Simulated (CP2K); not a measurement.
# HfN3H6F (SMILES [NH2][Hf]([NH2])([NH2])[F]): PM6

What is the energy change on altering one bond length of HfN3H6F at PM6? 

The results are computed with CP2K 2026.2.

5 further runs of the same task are left out: 4 that didn't finish, 1 set aside as unsound or not needed.

### 1 The molecule

HfN3H6F: 11 atoms, total charge 0, spin state singlet. As SMILES, `[NH2][Hf]([NH2])([NH2])[F]`. The shape comes from GFN2-xTB, which is rough for such elements, and wasn't checked as a minimum. This is one conformer, not always the lowest.

Bond lengths: N1–Hf2 2.022 Å, Hf2–N3 2.029 Å, Hf2–N4 2.025 Å, Hf2–F5 1.920 Å, N1–H6 1.022 Å, N1–H7 1.025 Å, N3–H8 1.021 Å, N3–H9 1.021 Å, N4–H10 1.024 Å, N4–H11 1.020 Å. Some angles: N1–Hf2–N3 108.1°, N1–Hf2–N4 117.7°, N1–Hf2–F5 99.4°, N3–Hf2–N4 112.8°, N3–Hf2–F5 119.2°, N4–Hf2–F5 99.3°, Hf2–N1–H6 119.8°, Hf2–N1–H7 108.6°, Hf2–N3–H8 119.7°, Hf2–N3–H9 121.0°.

### 2 Energy and forces at PM6

The input, molecule.xyz:

```xyz
11

N     -1.642750     0.903480    -0.272550
Hf     0.241450     0.240760     0.041000
N      0.267140    -0.785680     1.790860
N      1.151290    -0.758930    -1.467170
F      1.183760     1.908730    -0.079100
H     -2.353980     0.772440     0.450030
H     -1.609380     1.912720    -0.445960
H      0.954500    -1.527890     1.931210
H     -0.596250    -1.132990     2.210150
H      1.670620    -0.098190    -2.051780
H      0.733590    -1.434440    -2.106700
```

The input, run.inp:

```
&GLOBAL
  PROJECT run
  RUN_TYPE ENERGY_FORCE
  PRINT_LEVEL MEDIUM
&END

&FORCE_EVAL
  METHOD QUICKSTEP
  &DFT
    ! Quickstep
    &QS
      METHOD PM6
      EPS_DEFAULT 1.0E-10
      &SE
        &COULOMB
          CUTOFF [angstrom] 50
          RC_RANGE [angstrom] 0
        &END
        &EXCHANGE
          CUTOFF [angstrom] 50
          RC_RANGE [angstrom] 0
        &END
      &END
    &END
    ! no periodic images
    &POISSON
      PERIODIC NONE
      POISSON_SOLVER ANALYTIC
    &END
    ! SCF settings
    &SCF
      SCF_GUESS ATOMIC
      EPS_SCF 1.0E-06
      MAX_SCF 150
      ADDED_MOS 2
      &DIAGONALIZATION
        ALGORITHM STANDARD
      &END
      &MIXING
        METHOD DIRECT_P_MIXING
        ALPHA 0.4
      &END
      &SMEAR ON
        METHOD FERMI_DIRAC
        ELECTRONIC_TEMPERATURE [K] 300
      &END
    &END
    &PRINT
      &MOMENTS
        PERIODIC F
        REFERENCE COM
        MAX_MOMENT 1
      &END
      &MO ON
        ENERGIES T
        OCCUPATION_NUMBERS T
        NDIGITS 6
        &EACH
          QS_SCF 0
        &END
        ADD_LAST NUMERIC
      &END
      &HIRSHFELD OFF
      &END
    &END
  &END
  ! atoms, cell and kinds
  &SUBSYS
    ! vacuum box
    &CELL
      ABC 14 13.4 14.3
      PERIODIC NONE
    &END
    &TOPOLOGY
      COORD_FILE_NAME molecule.xyz
      COORD_FILE_FORMAT XYZ
      &CENTER_COORDINATES
      &END
    &END
  &END
  &PRINT
    &FORCES ON
    &END
  &END
&END
```

Launch:

```bash
$ OMP_NUM_THREADS=1 cp2k.psmp -i run.inp -o run.out
```

What it wrote (excerpt; [...] marks lines left out):

```text
CP2K| version string:                                       CP2K version 2026.2
[...]
 GLOBAL| Method name                                                        CP2K
[...]
 GLOBAL| Run type                                                   ENERGY_FORCE
[...]
                             - Atoms:                                         11
[...]
                             - Spherical basis functions:                     31
[...]
 Number of electrons:                                                         32
[...]
     1 P_Mix/Diag. 0.40E+00    0.0     0.75969903       -34.6693537915 -3.47E+01
[...]
    20 DIIS/Diag.  0.19E-06    0.0     0.00000098       -42.6362122262 -1.73E-11
  *** SCF run converged in    20 steps ***
  Core-core repulsion energy [eV]:                           2049.63178951301506
  Core Hamiltonian energy [eV]:                             -1913.74447767871561
  Two-electron integral energy [eV]:                        -2592.15529782430622
  Electronic energy [eV]:                                   -3209.82212659086872
  Electronic entropic energy:                                  -0.00000000000000
  Fermi energy:                                                -0.07884528050095
  Total energy [eV]:                                        -1160.19033707785343
  Atomic reference energy [eV]:                              1157.01534961588072
  Heat of formation [kcal/mol]:                               -73.21695603347045
[...]
 SE_DIPOLE| Moment [Debye]          2.69121148       2.41118299       0.23482049
 SE_DIPOLE| Derivative [a.u.]       0.00000000       0.00000000       0.00000000
 ENERGY| Total FORCE_EVAL ( QS ) energy [hartree]            -42.636212226242804
 FORCES| Atomic forces [hartree/bohr]
 FORCES|   Atom     x               y               z               |f|
 FORCES|      1  2.49599659E-02 -2.51868973E-02 -2.22151987E-03   3.55290704E-02
 FORCES|      2  2.24224080E-02  4.23722902E-02  1.19716025E-02   4.94114827E-02
 FORCES|      3  1.09047454E-02  1.25251842E-02 -3.16100368E-02   3.57069761E-02
 FORCES|      4 -2.43992070E-02 -5.60335944E-03  2.84112051E-02   3.78670769E-02
 FORCES|      5 -1.82781913E-03 -1.84017958E-02  1.07790976E-02   2.14045780E-02
 FORCES|      6 -4.13824029E-02 -5.74391200E-03  1.39057933E-02   4.40325662E-02
 FORCES|      7 -2.65896358E-02  5.21561987E-02 -1.94857309E-02   6.17006605E-02
 FORCES|      8  2.41497728E-02 -2.70806691E-02  2.54765674E-02   4.43354221E-02
 FORCES|      9 -2.49179850E-02 -1.20818171E-02  2.97232013E-02   4.06244382E-02
 FORCES|     10  3.74044321E-02  1.29499653E-02 -4.32256064E-02   5.86109733E-02
 FORCES|     11 -7.24274403E-04 -2.59051876E-02 -2.37245731E-02   3.51348643E-02
 FORCES| Sum     2.77555756E-17 -7.63278329E-17 -3.74700271E-16
 FORCES| Total atomic force                                       3.83401360E-16
[...]
```

Run time: 0.24 s. Hardware: 1 thread of Arm Neoverse V2, shared host.

### 3 The distorted shape at the same level

The input, molecule.xyz:

```xyz
11

N     -1.574039     0.829286    -0.258520
Hf     0.310161     0.166566     0.055030
N      0.335851    -0.859874     1.804890
N      1.220001    -0.833124    -1.453140
F      1.252471     1.834536    -0.065070
H     -2.285269     0.698246     0.464060
H     -1.540669     1.838526    -0.431930
H      0.954500    -1.527890     1.931210
H     -0.527539    -1.207184     2.224180
H      1.739331    -0.172384    -2.037750
H      0.802301    -1.508634    -2.092670
```

The input, mol.inp:

```
&GLOBAL
  PROJECT_NAME mol
  RUN_TYPE ENERGY_FORCE
  PRINT_LEVEL MEDIUM
&END GLOBAL
&FORCE_EVAL
  METHOD Quickstep
  &DFT
    &QS
      METHOD PM6
      EPS_DEFAULT 1.0E-10
      &SE
        &COULOMB
          CUTOFF [angstrom] 50
          RC_RANGE [angstrom] 0
        &END COULOMB
        &EXCHANGE
          CUTOFF [angstrom] 50
          RC_RANGE [angstrom] 0
        &END EXCHANGE
      &END SE
    &END QS
    # isolated system
    &POISSON
      PERIODIC NONE
      POISSON_SOLVER ANALYTIC
    &END POISSON
    &SCF
      SCF_GUESS ATOMIC
      EPS_SCF 1.0E-06
      MAX_SCF 150
      ADDED_MOS 2
      &DIAGONALIZATION
        ALGORITHM STANDARD
      &END DIAGONALIZATION
      &MIXING
        METHOD DIRECT_P_MIXING
        ALPHA 0.4
      &END MIXING
      &SMEAR ON
        METHOD FERMI_DIRAC
        ELECTRONIC_TEMPERATURE [K] 300
      &END SMEAR
    &END SCF
    # extra output
    &PRINT
      &MOMENTS
        PERIODIC F
        REFERENCE COM
        MAX_MOMENT 1
      &END MOMENTS
      &MO ON
        ENERGIES T
        OCCUPATION_NUMBERS T
        NDIGITS 6
        &EACH
          QS_SCF 0
        &END EACH
        ADD_LAST NUMERIC
      &END MO
      &HIRSHFELD OFF
      &END HIRSHFELD
    &END PRINT
  &END DFT
  &SUBSYS
    # vacuum box
    &CELL
      ABC 14 13.4 14.3
      PERIODIC NONE
    &END CELL
    &TOPOLOGY
      COORD_FILE_NAME molecule.xyz
      COORD_FILE_FORMAT XYZ
      &CENTER_COORDINATES
      &END CENTER_COORDINATES
    &END TOPOLOGY
  &END SUBSYS
  # extra output
  &PRINT
    &FORCES ON
    &END FORCES
  &END PRINT
&END FORCE_EVAL
```

Launch:

```bash
$ OMP_NUM_THREADS=1 cp2k.psmp -i mol.inp > mol.out 2>&1
```

What it wrote (excerpt; [...] marks lines left out):

```text
CP2K| version string:                                       CP2K version 2026.2
[...]
 GLOBAL| Method name                                                        CP2K
[...]
 GLOBAL| Run type                                                   ENERGY_FORCE
[...]
                             - Atoms:                                         11
[...]
                             - Spherical basis functions:                     31
[...]
 Number of electrons:                                                         32
[...]
     1 P_Mix/Diag. 0.40E+00    0.0     0.75986453       -34.5946542971 -3.46E+01
[...]
    20 DIIS/Diag.  0.18E-06    0.0     0.00000098       -42.6224718439 -2.27E-11
  *** SCF run converged in    20 steps ***
  Core-core repulsion energy [eV]:                           2055.53474237799355
  Core Hamiltonian energy [eV]:                             -1914.54094445912187
  Two-electron integral energy [eV]:                        -2601.62048035838279
  Electronic energy [eV]:                                   -3215.35118463831304
  Electronic entropic energy:                                  -0.00000000000000
  Fermi energy:                                                -0.07969601487044
  Total energy [eV]:                                        -1159.81644226031949
  Atomic reference energy [eV]:                              1157.01534961588072
  Heat of formation [kcal/mol]:                               -64.59473602649072
[...]
 SE_DIPOLE| Moment [Debye]          2.75296605       2.30135886       0.27942358
 SE_DIPOLE| Derivative [a.u.]       0.00000000       0.00000000       0.00000000
 ENERGY| Total FORCE_EVAL ( QS ) energy [hartree]            -42.622471843926775
[...]
```

Wall time 0.24 s (1 thread of Arm Neoverse V2, shared host).

### 4 Results

At PM6:

| quantity | value |
| --- | --- |
| first shape: total energy | -42.63621 Eh |
| first shape: dipole moment | 3.62 D |
| first shape: HOMO energy | -9.29 eV |
| first shape: LUMO energy | -1.27 eV |
| first shape: HOMO–LUMO gap | 8.02 eV |
| first shape: heat of formation at this unrelaxed shape | -73.2 kcal/mol |
| first shape: largest force on an atom | 3.173 eV/Å |
| distorted shape: total energy | -42.62247 Eh |
| distorted shape: dipole moment | 3.60 D |
| distorted shape: HOMO energy | -9.30 eV |
| distorted shape: LUMO energy | -1.29 eV |
| distorted shape: HOMO–LUMO gap | 8.01 eV |
| distorted shape: heat of formation at this unrelaxed shape | -64.6 kcal/mol |
| distorted shape: largest force on an atom | 5.614 eV/Å |
| energy change with the N3–H8 bond shortened from 1.021 to 0.919 Å | 0.374 eV |

With the N3–H8 bond shortened from 1.021 to 0.919 Å the energy rises by 0.37 eV (8.6 kcal/mol). The first shape isn't relaxed at this level, so the change isn't measured from a minimum. The largest force (first shape) is 3.17 eV/Å: the shape isn't a stationary point for this species at this level.
